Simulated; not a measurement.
# VCdH4: a trial structure relaxed, part 2 of 3

Where does this trial cell of VCdH4 go when cell and atoms are let free?

DFT PBE, scalar-relativistic, plane waves, PAW. Earlier steps stand in the parts before.

### Step 4. Coarse relaxation, continued

The end of the coarse run is made exact in the group found at a tolerance of 0.06 Å and reduced to its primitive cell.

File input.yaml:

```yaml
crystal:
  lattice:
    - [3.1965762827, 0.0, 0.0]
    - [0.0, 3.1965762827, 0.0]
    - [0.0, 0.0, 4.9386158893]
  atoms:
    - { symbol: V, position: [0.0, 0.0, 0.0], spin: 1.25 }
    - { symbol: Cd, position: [0.5, 0.5, 0.5] }
    - { symbol: H, position: [0.5, 0.0, 0.189317655] }
    - { symbol: H, position: [0.0, 0.5, 0.810682345] }
    - { symbol: H, position: [0.5, 0.0, 0.810682345] }
    - { symbol: H, position: [0.0, 0.5, 0.189317655] }
basis:
  ecutwfc: 420
kpoints:
  mp_grid: { grid: [6, 6, 4] }
hamiltonian:
  xc: pbe
scf:
  occupations: { method: gaussian, width: 0.1 }
  lower_state_search: "off"
output:
  forces: true
  stress: true
  eigenvalues: true
  populations: true
magnetization:
  spin_polarized: true
relax:
  adjacent_minimum: "off"
  f_tol: 0.04
  max_steps: 70
  cell: { stress_tol: 0.4 }
```

Command:

```bash
$ dft run input.yaml --threads 1 --pin off --max-ram 2560MiB --backend cpu --events-out ev --progress --plain --runs-dir out
```

Standard output:

```text
Warning: RAYON_NUM_THREADS=1 ignored (pool sized by the plan → 1); use --threads N
[... 10 set-up lines as earlier in the session ...]
Crystal: 6 atoms, lattice volume = 50.463 Å³
Basis set: ecut = 420 eV, 993 PW (Γ), exchange–correlation on 48×48×72 points (8 copies of the dense FFT grid, shifted against one another)
Bands: 26, of which v1, the nominal top of the filled ones, is band 19 counted from 1 (18 counted from 0)
[... 1 set-up line as earlier in the session ...]
Space group: P4/mmm (ITA 123), of the structure as read, at distance tolerance 3.7e-5 Å
Magnetic group: BNS 123.339 (UNI 999), of the structure as read, at distance tolerance 3.7e-5 Å
k-points: 30 of 144
[... 7 set-up lines as earlier in the session ...]
Initial density: superposition of atomic densities (chi_scale 0.1, normalization cell, long waves kept (reshape's long-wave potential 0.13 eV rms))
Starting moments: Σ|m| = 1.25 μB on 1 of 6 sites
[... 2 set-up lines as earlier in the session ...]
SCF iter   1: F=—  HF=-11233.680537 eV  |F-HF|=—  |Δ(HF+E_count)|=         —  Δρ=7.56e-2 (↑7.56e-2 ↓6.23e-2)  dr2=2.20e1  dr2_m=1.28e-1  M=1.565 μB ∫|m|=1.685 μB  β_m=1.00  ethr=3.10e-3  ⟨swp⟩=4.2  Hψ=5537  notcnv=0
preconditioner: auto → Kerker (q_TF=auto, 2.591 Å⁻¹)  [metal: Δε(μ)=0.024 eV  Ē_g=8.591 eV  σ=0.100 eV  W_gap=0.13  n_scr=16 (ndim 8)  ℏωp=24.0 eV  f_vac=0.000  D(μ)=2.01/eV (n_scr^D=16)]
spin=Collinear: Kerker preconditioning applied to the charge; magnetization (m = ρ↑ − ρ↓) channel mixes plain (no charge-response kernel on spin).
SCF iter   2: F=—  HF=-11231.406895 eV  |F-HF|=—  |Δ(HF+E_count)|=    2.27e0  Δρ=3.96e-2 (↑3.96e-2 ↓3.68e-2)  dr2=8.06e0  dr2_m=2.30e-2  M=1.691 μB ∫|m|=1.854 μB  β_m=1.00  ethr=3.10e-3  ⟨swp⟩=2.4  Hψ=3054  notcnv=0  defer=125
SCF iter   3: F=—  HF=-11229.874022 eV  |F-HF|=—  |Δ(HF+E_count)|=    1.53e0  Δρ=2.30e-2 (↑2.30e-2 ↓2.22e-2)  dr2=2.88e0  dr2_m=6.04e-3  M=1.736 μB ∫|m|=1.933 μB  β_m=1.00  ethr=3.10e-3  ⟨swp⟩=2.4  Hψ=2754  notcnv=0  defer=119
SCF iter   4: F=—  HF=-11228.984289 eV  |F-HF|=—  |Δ(HF+E_count)|=   8.90e-1  Δρ=1.58e-2 (↑1.58e-2 ↓1.24e-2)  dr2=2.47e-1  dr2_m=8.81e-3  M=1.584 μB ∫|m|=1.835 μB  β_m=0.30  ethr=3.10e-3  ⟨swp⟩=2.8  Hψ=2751  notcnv=0  defer=119
SCF iter   5: F=—  HF=-11228.963014 eV  |F-HF|=—  |Δ(HF+E_count)|=   2.13e-2  Δρ=5.86e-3 (↑5.86e-3 ↓5.61e-3)  dr2=6.83e-2  dr2_m=3.25e-4  M=1.632 μB ∫|m|=1.880 μB  β_m=1.00  ethr=6.66e-4  ⟨swp⟩=2.1  Hψ=2938  notcnv=0  defer=116
SCF iter   6: F=—  HF=-11228.962482 eV  |F-HF|=—  |Δ(HF+E_count)|=   5.32e-4  Δρ=4.76e-3 (↑4.76e-3 ↓3.87e-3)  dr2=2.03e-2  dr2_m=1.42e-3  M=1.582 μB ∫|m|=1.841 μB  β_m=0.30  ethr=1.85e-4  ⟨swp⟩=2.0  Hψ=2402  notcnv=0  defer=117
SCF iter   7: F=—  HF=-11228.961103 eV  |F-HF|=—  |Δ(HF+E_count)|=   1.38e-3  Δρ=2.05e-3 (↑2.05e-3 ↓1.27e-3)  dr2=4.95e-3  dr2_m=4.91e-4  M=1.585 μB ∫|m|=1.844 μB  β_m=1.00  ethr=5.48e-5  ⟨swp⟩=2.0  Hψ=2177  notcnv=0  defer=117
SCF iter   8: F=—  HF=-11228.962486 eV  |F-HF|=—  |Δ(HF+E_count)|=   1.38e-3  Δρ=1.14e-3 (↑1.14e-3 ↓8.67e-4)  dr2=1.61e-3  dr2_m=2.82e-5  M=1.588 μB ∫|m|=1.847 μB  β_m=1.00  ethr=1.34e-5  ⟨swp⟩=2.2  Hψ=2366  notcnv=0  defer=117
SCF iter   9: F=—  HF=-11228.962553 eV  |F-HF|=—  |Δ(HF+E_count)|=   6.71e-5  Δρ=3.30e-4 (↑3.30e-4 ↓2.73e-4)  dr2=1.06e-4  dr2_m=1.08e-5  M=1.583 μB ∫|m|=1.843 μB  β_m=0.30  ethr=4.34e-6  ⟨swp⟩=2.0  Hψ=2063  notcnv=0  defer=117
SCF iter  10: F=—  HF=-11228.962783 eV  |F-HF|=—  |Δ(HF+E_count)|=   2.29e-4  Δρ=3.27e-4 (↑3.27e-4 ↓1.86e-4)  dr2=5.89e-5  dr2_m=1.02e-5  M=1.582 μB ∫|m|=1.842 μB  β_m=0.30  ethr=2.86e-7  ⟨swp⟩=2.2  Hψ=2152  notcnv=0  defer=117
SCF iter  11: F=—  HF=-11228.963056 eV  |F-HF|=—  |Δ(HF+E_count)|=   2.73e-4  Δρ=1.27e-4 (↑1.27e-4 ↓1.17e-4)  dr2=6.05e-6  dr2_m=4.63e-6  M=1.582 μB ∫|m|=1.841 μB  β_m=0.30  ethr=1.59e-7  ⟨swp⟩=2.0  Hψ=2475  notcnv=0  defer=117
Mixer restart at iter 11: flushing history
spin-set hold released at iteration 11 (site moments contracting): the magnetisation degrees of freedom join the quasi-Newton model from the next iteration; the mixer history was flushed
SCF iter  12: F=—  HF=-11228.963113 eV  |F-HF|=—  |Δ(HF+E_count)|=   5.69e-5  Δρ=9.45e-5 (↑9.45e-5 ↓8.61e-5)  dr2=1.19e-6  dr2_m=3.03e-6  M=1.582 μB ∫|m|=1.842 μB  β_m=0.65  ethr=1.64e-8  ⟨swp⟩=1.9  Hψ=1568  notcnv=0  defer=117
SCF iter  13: F=—  HF=-11228.963190 eV  |F-HF|=—  |Δ(HF+E_count)|=   7.66e-5  Δρ=1.45e-4 (↑1.45e-4 ↓3.19e-5)  dr2=9.24e-6  dr2_m=2.40e-6  M=1.582 μB ∫|m|=1.841 μB  β_m=0.67  ethr=3.21e-9  ⟨swp⟩=2.4  Hψ=2595  notcnv=0  defer=117
SCF iter  14: F=—  HF=-11228.963191 eV  |F-HF|=—  |Δ(HF+E_count)|=   1.68e-6  Δρ=9.78e-5 (↑9.78e-5 ↓2.71e-5)  dr2=6.33e-6  dr2_m=9.34e-7  M=1.582 μB ∫|m|=1.842 μB  β_m=0.71  ethr=3.21e-9  ⟨swp⟩=2.2  Hψ=2432  notcnv=0  defer=117
SCF iter  15: F=—  HF=-11228.963191 eV  |F-HF|=—  |Δ(HF+E_count)|=   1.26e-7  Δρ=3.12e-5 (↑3.12e-5 ↓9.23e-6)  dr2=2.77e-7  dr2_m=1.33e-7  M=1.582 μB ∫|m|=1.841 μB  β_m=0.85  ethr=3.21e-9  ⟨swp⟩=2.0  Hψ=2315  notcnv=0  defer=117
iter 16 did not close the SCF: its close was put off for a magnetic moment that had not settled (scf_convergence_deferred on its scf_iter line)
SCF iter  16: F=-11228.963191 eV  HF=-11228.963191 eV  |F-HF|=4.10e-8  |Δ(HF+E_count)|=   1.35e-7  Δρ=1.36e-5 (↑1.36e-5 ↓5.11e-6)  dr2=5.85e-8  dr2_m=3.47e-8  M=1.581 μB ∫|m|=1.841 μB  β_m=0.93  ethr=2.70e-10  ⟨swp⟩=9.3  Hψ=6176  notcnv=0
SCF iter  17: F=-11228.963191 eV  HF=-11228.963191 eV  |F-HF|=3.75e-10  |Δ(HF+E_count)|=   7.99e-9  Δρ=2.64e-6 (↑2.26e-6 ↓2.64e-6)  dr2=1.52e-9  dr2_m=2.41e-9  M=1.581 μB ∫|m|=1.841 μB  ethr=1.58e-10  ⟨swp⟩=1.9  Hψ=4352  notcnv=0
SCF 1 converged in 17 iterations: F = -11228.963191 eV  dr2 = 1.52e-9
relax step   1: F+E_penalty+E_count = -11228.96319125 eV  Δ(F+E_penalty+E_count) = +0.000e0 eV  max|allowed force component| = 4.970e-2 eV/Å  Δτ_max = 0.0000 Å  P = -0.546 GPa  Ω = 50.463 Å³  (17 SCF iters, dr2 threshold 1.00e-7 eV, accepted)
Crystal: 6 atoms, lattice volume = 49.467 Å³
Basis set: ecut = 420 eV, 961 PW (Γ), exchange–correlation on 48×48×72 points (8 copies of the dense FFT grid, shifted against one another)
Initial density: handed on by an earlier stage of this run
Starting moments: Σ|m| = 1.25 μB on 1 of 6 sites; this step starts from the density that it was given
Initial wavefunctions: those handed on with the density
iter 1 solved again at ethr=3.01e-5 eV; its pass at ethr=3.10e-3 eV (dr2=1.12e-2 eV) is discarded
SCF iter   1: F=—  HF=-11228.968229 eV  |F-HF|=—  |Δ(HF+E_count)|=         —  Δρ=2.77e-3 (↑2.77e-3 ↓1.95e-3)  dr2=1.11e-2  dr2_m=4.88e-4  M=1.615 μB ∫|m|=1.854 μB  β_m=0.30  ethr=3.01e-5  ⟨swp⟩=1.0  Hψ=7401  notcnv=0
preconditioner: auto → Kerker (q_TF=auto, 2.599 Å⁻¹)  [metal: Δε(μ)=0.020 eV  Ē_g=10.794 eV  σ=0.100 eV  W_gap=0.11  n_scr=16 (ndim 8)  ℏωp=24.2 eV  f_vac=0.000  D(μ)=2.42/eV (n_scr^D=20)]
spin=Collinear: Kerker preconditioning applied to the charge; magnetization (m = ρ↑ − ρ↓) channel mixes plain (no charge-response kernel on spin).
SCF iter   2: F=—  HF=-11228.967083 eV  |F-HF|=—  |Δ(HF+E_count)|=   1.15e-3  Δρ=1.47e-3 (↑1.47e-3 ↓1.46e-3)  dr2=3.93e-3  dr2_m=8.22e-5  M=1.608 μB ∫|m|=1.848 μB  β_m=0.44  ethr=3.01e-5  ⟨swp⟩=1.0  Hψ=1562  notcnv=0
SCF iter   3: F=—  HF=-11228.966386 eV  |F-HF|=—  |Δ(HF+E_count)|=   6.96e-4  Δρ=9.12e-4 (↑9.12e-4 ↓7.21e-4)  dr2=1.34e-3  dr2_m=6.54e-5  M=1.614 μB ∫|m|=1.854 μB  β_m=0.52  ethr=1.06e-5  ⟨swp⟩=1.0  Hψ=1560  notcnv=0
SCF iter   4: F=—  HF=-11228.966115 eV  |F-HF|=—  |Δ(HF+E_count)|=   2.71e-4  Δρ=2.35e-4 (↑2.29e-4 ↓2.35e-4)  dr2=7.28e-5  dr2_m=4.76e-6  M=1.616 μB ∫|m|=1.857 μB  β_m=0.70  ethr=3.63e-6  ⟨swp⟩=1.9  Hψ=1949  notcnv=0
SCF iter   5: F=—  HF=-11228.966134 eV  |F-HF|=—  |Δ(HF+E_count)|=   1.91e-5  Δρ=8.96e-5 (↑8.96e-5 ↓7.26e-5)  dr2=1.12e-5  dr2_m=1.04e-6  M=1.617 μB ∫|m|=1.859 μB  β_m=0.85  ethr=1.97e-7  ⟨swp⟩=2.5  Hψ=2599  notcnv=0
SCF iter   6: F=—  HF=-11228.966135 eV  |F-HF|=—  |Δ(HF+E_count)|=   5.31e-7  Δρ=3.18e-5 (↑3.18e-5 ↓1.86e-5)  dr2=1.80e-6  dr2_m=8.66e-8  M=1.617 μB ∫|m|=1.859 μB  β_m=0.93  ethr=3.04e-8  ⟨swp⟩=1.8  Hψ=1706  notcnv=0
SCF iter   7: F=-11228.966135 eV  HF=-11228.966135 eV  |F-HF|=4.76e-8  |Δ(HF+E_count)|=   1.32e-7  Δρ=8.84e-6 (↑8.84e-6 ↓5.96e-6)  dr2=1.14e-7  dr2_m=5.49e-9  M=1.617 μB ∫|m|=1.859 μB  ethr=1.62e-9  ⟨swp⟩=4.2  Hψ=5413  notcnv=0
SCF 2 converged in 7 iterations: F = -11228.966135 eV  dr2 = 1.14e-7
relax step   2: F+E_penalty+E_count = -11228.96613466 eV  Δ(F+E_penalty+E_count) = -2.943e-3 eV  max|allowed force component| = 1.707e-2 eV/Å  Δτ_max = 0.0251 Å  P = +1.082 GPa  Ω = 49.467 Å³  energy of the carried Pulay correction = +1.382e-3 eV  (7 SCF iters, dr2 threshold 6.00e-7 eV, accepted)
Crystal: 6 atoms, lattice volume = 50.016 Å³
Basis set: ecut = 420 eV, 977 PW (Γ), exchange–correlation on 48×48×72 points (8 copies of the dense FFT grid, shifted against one another)
iter 1 solved again at ethr=5.99e-6 eV; its pass at ethr=3.10e-3 eV (dr2=2.22e-3 eV) is discarded
SCF iter   1: F=—  HF=-11228.968905 eV  |F-HF|=—  |Δ(HF+E_count)|=         —  Δρ=1.14e-3 (↑1.09e-3 ↓1.14e-3)  dr2=2.17e-3  dr2_m=3.31e-4  M=1.643 μB ∫|m|=1.886 μB  β_m=0.30  ethr=5.99e-6  ⟨swp⟩=1.1  Hψ=7344  notcnv=0
preconditioner: auto → Kerker (q_TF=auto, 2.595 Å⁻¹)  [metal: Δε(μ)=0.007 eV  Ē_g=10.801 eV  σ=0.100 eV  W_gap=0.04  n_scr=16 (ndim 8)  ℏωp=24.1 eV  f_vac=0.000  D(μ)=2.42/eV (n_scr^D=20)]
spin=Collinear: Kerker preconditioning applied to the charge; magnetization (m = ρ↑ − ρ↓) channel mixes plain (no charge-response kernel on spin).
SCF iter   2: F=—  HF=-11228.968728 eV  |F-HF|=—  |Δ(HF+E_count)|=   1.77e-4  Δρ=1.02e-3 (↑1.02e-3 ↓9.21e-4)  dr2=1.22e-3  dr2_m=2.99e-4  M=1.648 μB ∫|m|=1.892 μB  β_m=0.46  ethr=5.86e-6  ⟨swp⟩=1.0  Hψ=1560  notcnv=0
SCF iter   3: F=—  HF=-11228.968578 eV  |F-HF|=—  |Δ(HF+E_count)|=   1.50e-4  Δρ=5.29e-4 (↑1.96e-4 ↓5.29e-4)  dr2=3.70e-4  dr2_m=3.81e-5  M=1.660 μB ∫|m|=1.905 μB  β_m=0.55  ethr=3.30e-6  ⟨swp⟩=2.0  Hψ=1801  notcnv=0
SCF iter   4: F=—  HF=-11228.968587 eV  |F-HF|=—  |Δ(HF+E_count)|=   8.50e-6  Δρ=4.51e-4 (↑4.51e-4 ↓2.30e-4)  dr2=5.75e-5  dr2_m=4.41e-5  M=1.674 μB ∫|m|=1.919 μB  β_m=0.73  ethr=1.00e-6  ⟨swp⟩=2.0  Hψ=1775  notcnv=0
SCF iter   5: F=—  HF=-11228.968610 eV  |F-HF|=—  |Δ(HF+E_count)|=   2.31e-5  Δρ=2.01e-4 (↑2.01e-4 ↓1.08e-4)  dr2=2.01e-5  dr2_m=8.75e-6  M=1.679 μB ∫|m|=1.926 μB  β_m=0.86  ethr=1.55e-7  ⟨swp⟩=2.1  Hψ=1958  notcnv=0
SCF iter   6: F=—  HF=-11228.968614 eV  |F-HF|=—  |Δ(HF+E_count)|=   3.97e-6  Δρ=4.71e-5 (↑4.71e-5 ↓3.02e-5)  dr2=1.47e-6  dr2_m=4.77e-7  M=1.683 μB ∫|m|=1.930 μB  β_m=0.93  ethr=5.44e-8  ⟨swp⟩=2.3  Hψ=2105  notcnv=0
SCF iter   7: F=-11228.968614 eV  HF=-11228.968614 eV  |F-HF|=5.34e-8  |Δ(HF+E_count)|=   3.07e-7  Δρ=8.92e-6 (↑8.92e-6 ↓7.02e-6)  dr2=1.31e-7  dr2_m=1.01e-8  M=1.684 μB ∫|m|=1.931 μB  ethr=1.62e-9  ⟨swp⟩=4.8  Hψ=5611  notcnv=0
SCF 3 converged in 7 iterations: F = -11228.968614 eV  dr2 = 1.31e-7
relax step   3: F+E_penalty+E_count = -11228.96861410 eV  Δ(F+E_penalty+E_count) = -2.479e-3 eV  max|allowed force component| = 1.406e-3 eV/Å  Δτ_max = 0.0026 Å  P = +0.215 GPa  Ω = 50.016 Å³  energy of the carried Pulay correction = +6.170e-4 eV  (7 SCF iters, dr2 threshold 6.00e-7 eV, accepted)
[... 14 lines left out ...]
relax step   4: F+E_penalty+E_count = -11228.97068456 eV  Δ(F+E_penalty+E_count) = -2.070e-3 eV  max|allowed force component| = 1.944e-2 eV/Å  Δτ_max = 0.0057 Å  P = -0.090 GPa  Ω = 50.326 Å³  energy of the carried Pulay correction = +1.885e-4 eV  (7 SCF iters, dr2 threshold 5.62e-7 eV, accepted)
Initial wavefunctions: pseudopotential atomic-orbital guess (no wavefunctions were taken with the density)
iter 1 solved again at ethr=1.28e-8 eV; its pass at ethr=3.10e-3 eV (dr2=4.74e-6 eV) is discarded
SCF iter   1: F=—  HF=-11228.970650 eV  |F-HF|=—  |Δ(HF+E_count)|=         —  Δρ=9.69e-5 (↑9.69e-5 ↓9.32e-5)  dr2=8.08e-7  dr2_m=2.48e-8  M=1.816 μB ∫|m|=2.063 μB  β_m=0.30  ethr=1.28e-8  ⟨swp⟩=3.0  Hψ=9559  notcnv=0
preconditioner: auto → Kerker (q_TF=auto, 2.592 Å⁻¹)  [metal: Δε(μ)=0.016 eV  Ē_g=10.774 eV  σ=0.100 eV  W_gap=0.09  n_scr=14 (ndim 8)  ℏωp=24.0 eV  f_vac=0.000  D(μ)=1.78/eV (n_scr^D=14)]
spin=Collinear: Kerker preconditioning applied to the charge; magnetization (m = ρ↑ − ρ↓) channel mixes plain (no charge-response kernel on spin).
SCF iter   2: F=—  HF=-11228.970714 eV  |F-HF|=—  |Δ(HF+E_count)|=   6.41e-5  Δρ=6.86e-5 (↑6.86e-5 ↓6.61e-5)  dr2=4.44e-7  dr2_m=1.24e-8  M=1.816 μB ∫|m|=2.063 μB  β_m=0.65  ethr=2.19e-9  ⟨swp⟩=1.0  Hψ=1560  notcnv=0
SCF iter   3: F=—  HF=-11228.970766 eV  |F-HF|=—  |Δ(HF+E_count)|=   5.19e-5  Δρ=2.65e-6 (↑2.65e-6 ↓2.61e-6)  dr2=2.56e-8  dr2_m=1.74e-10  M=1.816 μB ∫|m|=2.063 μB  β_m=0.82  ethr=1.20e-9  ⟨swp⟩=2.0  Hψ=2050  notcnv=0
SCF iter   4: F=—  HF=-11228.970765 eV  |F-HF|=—  |Δ(HF+E_count)|=   1.44e-6  Δρ=1.40e-6 (↑1.40e-6 ↓1.17e-6)  dr2=4.49e-9  dr2_m=4.57e-11  M=1.816 μB ∫|m|=2.063 μB  β_m=0.89  ethr=6.91e-11  ⟨swp⟩=2.0  Hψ=1847  notcnv=0
SCF iter   5: F=-11228.970765 eV  HF=-11228.970765 eV  |F-HF|=2.86e-9  |Δ(HF+E_count)|=   2.63e-9  Δρ=1.76e-6 (↑1.76e-6 ↓6.16e-7)  dr2=3.19e-9  dr2_m=2.03e-10  M=1.816 μB ∫|m|=2.063 μB  ethr=1.04e-11  ⟨swp⟩=3.5  Hψ=3993  notcnv=0
SCF 5 converged in 5 iterations: F = -11228.970765 eV  dr2 = 3.19e-9
relax step   5: F+E_penalty+E_count = -11228.97076471 eV  Δ(F+E_penalty+E_count) = -8.016e-5 eV  max|allowed force component| = 1.921e-2 eV/Å  Δτ_max = 0.0000 Å  P = -0.088 GPa  Ω = 50.326 Å³  stress off target by 2.67e-1 GPa  SCF on the basis re-selected at this cell (its energy is not comparable with the rows above)  (5 SCF iters)
basis re-selected at this cell: Δ(F+E_penalty+E_count) = -8.016e-5 eV, ΔP = +0.003 GPa vs the last step (what re-selecting the basis moved, of the pressure what is left beyond the Pulay correction that the steps carried, after the strain that the cell walked since its last selection, with what the two solves' SCF thresholds leave and, on support functions, any second-order correction that the steps lacked; it is no measure of the basis error at this ecutwfc). This SCF's stress stands 2.67e-1 GPa from its target on what of the cell is left free (relax.cell.stress_tol is 4.00e-1 GPa) and its largest allowed force component is 1.92e-2 eV/Å (relax.f_tol is 4.00e-2 eV/Å): within both
SCF converged after 5 iterations
Magnetization: 1.8159 μB (19.4079 up, 17.5921 down)
Absolute magnetization: 2.0654 μB (∫|ρ↑−ρ↓|, with the PAW one-centre terms)
Spin contamination: 0.0494 ħ² per cell (⟨S²⟩ above its minimum at these occupations)
Per-site moments (μB) at R_I (Å): [(1.264869163433155, 0.7709140223031767), (-0.0058326727783938395, 0.9012411951614963), (-0.0067035455244996295, 0.7709140223031767), (-0.00670354552449951, 0.7709140223031768), (-0.006703545524499434, 0.7709140223031768), (-0.006703545524499592, 0.7709140223031767)]
Free energy (F): -11228.970765 eV
Harris-Foulkes:  -11228.970765 eV  (|F-HF|=2.86e-9)
Internal energy: -11228.961874 eV  (E = F + TS)
E sigma→0 (E₀):  -11228.966319 eV
Entropy (-TS):   -0.008891 eV (-1.482 meV/atom)
Fermi energy:    11.817635 eV
--- Per-component energies (eV) ---
  E_band       = -657.967482
  E_kinetic    = 895.747265
  E_local      = -4461.077617  (includes V_loc(G=0)·N_el)
  E_nonlocal   = -3.300089
  E_hartree    = 2043.980895
  E_xc         = -342.870060
  E_vxc        = -433.276897  (∫ρ·V_xc dr)
  E_paw        = -5200.492504  (= ΣΔE_a)
  E_vpaw       = -744.016199  (= ΣTr[D̂ρ^β])
  E_aug_tail   = -0.004406  (compensation charges beyond the density's cutoff)
  E_ewald      = -4160.945357
  E_smearing   = -0.008891  (= −TS)
  E_closure    = -0.000000  (closes the sum)
  Σ components = -11228.970765   (vs F -11228.970765, Δ=0.00e0)
--- Forces (eV/Å), atoms counted from 1 ---
  atom   1  V      0.00000000     0.00000000     0.00000000
  atom   2  Cd     0.00000000    -0.00000000     0.00000000
  atom   3  H      0.00000000     0.00000000     0.01921350
  atom   4  H     -0.00000000     0.00000000    -0.01921350
  atom   5  H      0.00000000     0.00000000    -0.01921350
  atom   6  H      0.00000000     0.00000000     0.01921350
  max |Σ_I F_I| component: 5.05e-29 eV/Å
--- Stress (GPa, compression-positive) ---
        0.001962       0.000000       0.000000
        0.000000       0.001962       0.000000
        0.000000       0.000000      -0.266629
  P = ⅓ Tr σ = -0.0876 GPa (-0.876 kbar)
--- Band table (eV; the first three rows and the last of 60) ---
  k-point 0 ↑: bands = ["-91.7361", "-53.0981", "-52.8266", "-52.8266", "-52.7590", "-26.9745", "-26.9463", "-26.9463", "0.7217", "1.5199", "2.0547", "2.4315", "2.4315", "2.5815", "5.6594", "6.9219", "8.8466", "11.5994", "11.5994", "11.9284", "12.5308", "13.3056", "16.7561", "17.3202", "17.3202", "22.4652"]
  k-point 1 ↑: bands = ["-91.7361", "-53.0982", "-52.8266", "-52.8266", "-52.7590", "-26.9749", "-26.9463", "-26.9463", "1.1381", "1.5499", "2.0653", "2.4331", "2.4331", "2.5821", "4.2713", "6.7874", "9.9628", "11.4813", "11.4813", "11.9252", "12.6867", "14.0376", "16.7706", "18.0613", "18.0613", "22.0482"]
  k-point 2 ↑: bands = ["-91.7361", "-53.0983", "-52.8266", "-52.8266", "-52.7588", "-26.9753", "-26.9463", "-26.9463", "1.5807", "2.0565", "2.1267", "2.4347", "2.4347", "2.5827", "2.6893", "6.6576", "10.5954", "11.3729", "11.3729", "11.9220", "12.8362", "15.3967", "16.7852", "19.7779", "19.7779", "19.8943"]
  k-point 29 ↓: bands = ["-91.7333", "-52.8369", "-52.8369", "-52.7575", "-51.4188", "-25.4135", "-25.4135", "-25.2504", "1.6868", "1.6868", "1.9032", "2.5321", "2.7945", "6.4505", "6.4505", "7.9609", "7.9609", "10.1146", "11.9918", "13.1130", "13.6791", "14.7694", "14.7694", "15.3752", "16.7939", "17.4448"]
--- Relaxed structure (4 steps of the walk, 4 accepted, 1 SCFs on fresh bases) ---
  F+E_penalty+E_count = -11228.97076471 eV   max|allowed force component| = 1.921e-2 eV/Å   (the final SCF, on the basis selected at the relaxed cell)
  cell:  # Å, volume = 50.3261 Å³
    - [3.229333332653031, -1.6659696811938284e-34, 0.0]
    - [-1.6659696811938284e-34, 3.229333332653031, 0.0]
    - [0.0, 0.0, 4.825783629845455]
  atoms:
    - { symbol: V, position: [3.353747112971801e-36, -2.4319569708099618e-36, 0.0] }
    - { symbol: Cd, position: [0.49999999999999994, 0.49999999999999994, 0.49999999999999994] }
    - { symbol: H, position: [0.49999999999999994, -5.491515740538624e-37, 0.19500439739279096] }
    - { symbol: H, position: [3.4714224502690615e-36, 0.49999999999999994, 0.8049956026072089] }
    - { symbol: H, position: [0.49999999999999994, -1.4905542724319069e-36, 0.8049956026072089] }
    - { symbol: H, position: [-2.9418834324313523e-37, 0.49999999999999994, 0.19500439739279096] }
--- Löwdin populations: 6 sites ---
  site symbol       q [e]    m [muB]
     0      V     12.5816     2.0016
     1     Cd     18.7278    -0.0437
     2      H      1.3463    -0.0382
     3      H      1.3463    -0.0382
     4      H      1.3463    -0.0382
     5      H      1.3463    -0.0382
  spilling = 0.008259 (of n_electrons = 37.000000)
```

Run time: 22 s. Hardware: 1 thread of Intel Xeon at 2.70GHz, shared host; peak memory 0.41 GiB.

The steps of the relaxation:

| step | E - E(step 1) (eV/cell) | largest force component (eV/Å) | pressure (GPa) | volume (Å³) |
| --- | --- | --- | --- | --- |
| 1 | 0.0000 | 0.0497 | -0.55 | 50.46 |
| 2 | -0.0029 | 0.0171 | 1.08 | 49.47 |
| 3 | -0.0054 | 0.0014 | 0.22 | 50.02 |
| 4 | -0.0075 | 0.0194 | -0.09 | 50.33 |
| 5 | -0.0076 | 0.0192 | -0.09 | 50.33 |

Step 1 is the start. Step 5 repeats the geometry before it on a plane-wave basis chosen anew for that cell, so its energy need not be comparable with the rows above.

|  | before | after | change |
| --- | --- | --- | --- |
| a (Å) | 3.197 | 3.229 | +1.0 % |
| b (Å) | 3.197 | 3.229 | +1.0 % |
| c (Å) | 4.939 | 4.826 | -2.3 % |
| volume (Å³/atom) | 8.41 | 8.39 | -0.3 % |
| shortest distance (Å) | 1.852 | 1.869 | +0.9 % |
| space group (0.01 Å) | P4/mmm | P4/mmm | same |

Forces and stress were held to the start's 16 operations: a distortion of lower symmetry was not tested.

Per atom:

```tsv
atom	moment in the atom's sphere (μB)	Löwdin electrons
V1	1.26	12.58
Cd2	-0.01	18.73
H3	-0.01	1.35
H4	-0.01	1.35
H5	-0.01	1.35
H6	-0.01	1.35
```

The Löwdin counts miss 0.31 of the 37 electrons, which the atomic orbitals do not span, so they are no charges.

[end of part 2 of 3]
